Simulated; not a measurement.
**B3LYP/6-31G(d) (spherical functions) run of C2H4OSi (SMILES OC#C[SiH3])**

What is the vertical singlet–triplet gap of C2H4OSi at B3LYP/6-31G* (spherical functions)? 

The calculation is run with an electronic-structure code.

73 further runs of the same task are left out: 73 set aside as unsound or not needed. Runs told in other sessions of the task aren't counted.

## (1) The molecule

C2H4OSi has 8 atoms, charge 0, and is taken as a singlet. SMILES: `OC#C[SiH3]`. The coordinates come from a PBE0-D4/def2-TZVP relaxation.

Bond lengths: O1–C2 1.296 Å, C2–C3 1.208 Å, C3–Si4 1.808 Å, O1–H5 0.965 Å, Si4–H6 1.485 Å, Si4–H7 1.485 Å, Si4–H8 1.485 Å. Angles: O1–C2–C3 176.6°, C2–C3–Si4 179.5°, C2–O1–H5 110.6°, C3–Si4–H6 110.5°, C3–Si4–H7 109.4°, C3–Si4–H8 110.4°, H6–Si4–H7 108.9°, H6–Si4–H8 108.8°, H7–Si4–H8 108.9°.

## (2) The energy at B3LYP/6-31G(d) (spherical functions)

input.yaml

```yaml
crystal:
  periodic: [false, false, false]
  atoms:
    - {symbol: O, position_ang: [2.579200, 0.927900, 0.488100]}
    - {symbol: C, position_ang: [1.380900, 0.489600, 0.263100]}
    - {symbol: C, position_ang: [0.263000, 0.053700, 0.119800]}
    - {symbol: Si, position_ang: [-1.409600, -0.594800, -0.108400]}
    - {symbol: H, position_ang: [2.920800, 1.394400, -0.284700]}
    - {symbol: H, position_ang: [-2.349500, 0.046300, 0.846200]}
    - {symbol: H, position_ang: [-1.863400, -0.311200, -1.494000]}
    - {symbol: H, position_ang: [-1.429300, -2.063000, 0.114200]}
basis:
  gaussian:
    orbitals: 6-31G_st_-spherical.json
hamiltonian:
  xc: {name: B3LYP}
accuracy: high
output:
  orbitals: {seedname: orbitals}
```

The basis set 6-31G* is read from a file made from the Basis Set Exchange's data (not shown).

Command:

```
$ dft run input.yaml --threads 1 --pin off --max-ram 2610MiB --events-out events.jsonl --progress --plain --runs-dir runs
```

The log of the run:

```text
Warning: RAYON_NUM_THREADS=1 ignored (pool sized by the plan → 1); use --threads N
Functional definition: B3LYP
  name "B3LYP"
  parameter a0 = 0.2
  parameter ax = 0.72
  parameter ac = 0.81
  exchange = (1 - a0 - ax)*slater_x + ax*b88_x + a0*exact_x
  correlation = (1 - ac)*vwn_rpa_c + ac*lyp_c
1464 factors; integrals over basis functions are off by at most 3.4e-9 eV
mean field evaluation 1: about -12056.2915 eV, gradient 4.6e1 eV
mean field evaluation 2: about -12053.0895 eV, gradient 5.6e1 eV
mean field evaluation 4: about -12061.0651 eV, gradient 3.0e0 eV
mean field evaluation 8: about -12061.2675 eV, gradient 4.0e-1 eV
mean field evaluation 16: about -12061.2680 eV, gradient 1.2e-5 eV
mean field -12061.26795932 eV, -443.2434220840 hartree, gradient 2.4e-8 eV, S^2 0.000000; 0 other end points of the search recorded, 0 dependent functions left out
reference -12061.26799856 eV, -443.2434235259 hartree; 19, 19 occupied and 49, 49 virtual orbitals, 1464 factors
Total energy: -12061.26799856 eV, -443.2434235259 hartree
```

Run time: 5.4 s. Hardware: 1 thread of Arm Neoverse V1, shared host; peak memory 0.19 GiB.

## (3) The triplet

in.yaml

```yaml
crystal:
  periodic: [false, false, false]
  atoms:
    - {symbol: O, position_ang: [2.579200, 0.927900, 0.488100]}
    - {symbol: C, position_ang: [1.380900, 0.489600, 0.263100]}
    - {symbol: C, position_ang: [0.263000, 0.053700, 0.119800]}
    - {symbol: Si, position_ang: [-1.409600, -0.594800, -0.108400]}
    - {symbol: H, position_ang: [2.920800, 1.394400, -0.284700]}
    - {symbol: H, position_ang: [-2.349500, 0.046300, 0.846200]}
    - {symbol: H, position_ang: [-1.863400, -0.311200, -1.494000]}
    - {symbol: H, position_ang: [-1.429300, -2.063000, 0.114200]}
basis:
  gaussian: {orbitals: 6-31G_st_-spherical.json}
magnetization: {spin_polarized: true, initial_magnetization: 2}
hamiltonian: {xc: {name: B3LYP}}
accuracy: high
output: {orbitals: {seedname: orbitals}}
```

The basis set 6-31G* is read from a file made from the Basis Set Exchange's data (not shown).

Command:

```
$ dft run in.yaml --threads 1 --pin off --max-ram 2610MiB --events-out events.jsonl --progress --plain --runs-dir runs
```

The log of the run, cut to the lines that bear on the results:

```text
Warning: RAYON_NUM_THREADS=1 ignored (pool sized by the plan → 1); use --threads N
[... 7 set-up lines as earlier in the session ...]
1464 factors; integrals over basis functions are off by at most 3.4e-9 eV
mean field evaluation 1: about -12051.1298 eV, gradient 2.9e1 eV
mean field evaluation 2: about -12044.5019 eV, gradient 4.1e1 eV
mean field evaluation 4: about -12055.5228 eV, gradient 3.6e0 eV
mean field evaluation 8: about -12055.7888 eV, gradient 7.1e-1 eV
mean field evaluation 16: about -12055.7922 eV, gradient 1.1e-3 eV
mean field evaluation 32: about -12055.9202 eV, gradient 1.5e-8 eV
mean field -12055.92024355 eV, -443.0468971542 hartree, gradient 2.8e-8 eV, S^2 2.004769; 6 other end points of the search recorded, 0 dependent functions left out
reference -12055.92028405 eV, -443.0468986427 hartree; 20, 18 occupied and 48, 50 virtual orbitals, 1464 factors
Total energy: -12055.92028405 eV, -443.0468986427 hartree
```

It took 21 s on 1 thread of Arm Neoverse V1, shared host; peak memory 0.28 GiB.

## (4) Outcome

At B3LYP/6-31G* (spherical functions):

| quantity | value |
| --- | --- |
| singlet: total energy | -443.24342 Eh |
| singlet: HOMO energy | -6.74 eV |
| singlet: LUMO energy | 0.47 eV |
| singlet: HOMO–LUMO gap | 7.21 eV |
| triplet: total energy | -443.04690 Eh |
| triplet: HOMO energy (highest over α and β) | -1.83 eV |
| triplet: ⟨S²⟩ | 2.005 |
| vertical energy of the triplet above the singlet | 5.348 eV |

**Reading.** At this shape the triplet lies 5.35 eV (516 kJ/mol) above the singlet.
